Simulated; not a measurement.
# GaBN (quartet): trial inputs and their diagnosis

2 inputs are run for GaBN (quartet) as typed; the log has to tell whether the result can be used and what must change.

Method: the settings change from run to run; program: unnamed code, Gaussian basis.

38 further runs of the same task are left out: 7 for a known fault of the program, 12 that didn't finish, 19 set aside as unsound or not needed. Runs told in other sessions of the task aren't counted.

### Step 1. The system

The geometry is a PBE0/def2-TZVP stationary point (not a proven minimum) of the parent state, kept for this charge and spin. No spin-orbit coupling is included. The filled d shell of Ga may be among the frozen orbitals whatever the setting's name suggests.

3 atoms, charge 0, spin multiplicity 4.

Atoms are counted from 1 here; the program's logs count them from 0.

Bond lengths: B1–Ga2 1.914 Å, Ga2–N3 1.805 Å. Angles: B1–Ga2–N3 180.0°.

Geometry (Å):

```
B     0.0000    0.0000    1.8774
Ga    0.0000    0.0000   -0.0364
N     0.0000    0.0000   -1.8410
```

### Step 2. Try 1

Contents of in.yaml:

```yaml
crystal:
  periodic: [false, false, false]
  atoms:
    - {symbol: B, position_ang: [0.000000, 0.000000, 1.877417]}
    - {symbol: Ga, position_ang: [0.000000, 0.000000, -0.036400]}
    - {symbol: N, position_ang: [0.000000, 0.000000, -1.841017]}
basis:
  gaussian: {orbitals: 6-31G}
magnetization: {spin_polarized: false, initial_magnetization: 3}
correlation: {active_space: {window: {electrons: 5, orbitals: 5}, states: [{multiplicity: 4, weights: [1, 1]}], root: 5}}
scf: {lower_state_search: off}
```

Run with:

```sh
$ dft run in.yaml --threads 1 --pin off --events-out ev --progress --plain --max-ram 2393MiB
```

What it wrote:

```text
Error: the active space averages no state 5, counted from zero
```

It took 0.03 s on 1 thread of Arm Neoverse V1, shared host.

Diagnosis: The run was refused. The root asked for lies beyond the states averaged. Fix: average more states or name a lower root.

### Step 3. Try 2

Contents of in.yaml:

```yaml
crystal:
  periodic: [false, false, false]
  atoms:
    - {symbol: B, position_ang: [0.000000, 0.000000, 1.877417]}
    - {symbol: Ga, position_ang: [0.000000, 0.000000, -0.036400]}
    - {symbol: N, position_ang: [0.000000, 0.000000, -1.841017]}
basis:
  gaussian: {orbitals: cc-pVDZ}
magnetization: {spin_polarized: false, initial_magnetization: 4}
correlation: {method: ccsd_t, electrons: outside_noble_gas}
accuracy: high
output: {forces: true}
```

The command is unchanged.

What it wrote:

```text
Error: a molecule whose nuclei and cores have a total charge of 43 cannot have a net charge of 0 together with 4 unpaired electrons
```

Run time: 0.03 s. Hardware: 1 thread of Arm Neoverse V1, shared host.

What is wrong: The run was refused. The number of unpaired electrons doesn't fit the electron count. To mend it, make charge and initial_magnetization agree.

### Step 4. Summary

```csv
try,level,ended,cause,time
1,"CASSCF(5,5)/6-31G",refused,the root asked for lies beyond the states averaged,0.03 s
2,CCSD(T) on ROHF/cc-pVDZ,refused,the number of unpaired electrons doesn't fit the electron count,0.03 s
```

2 refused.
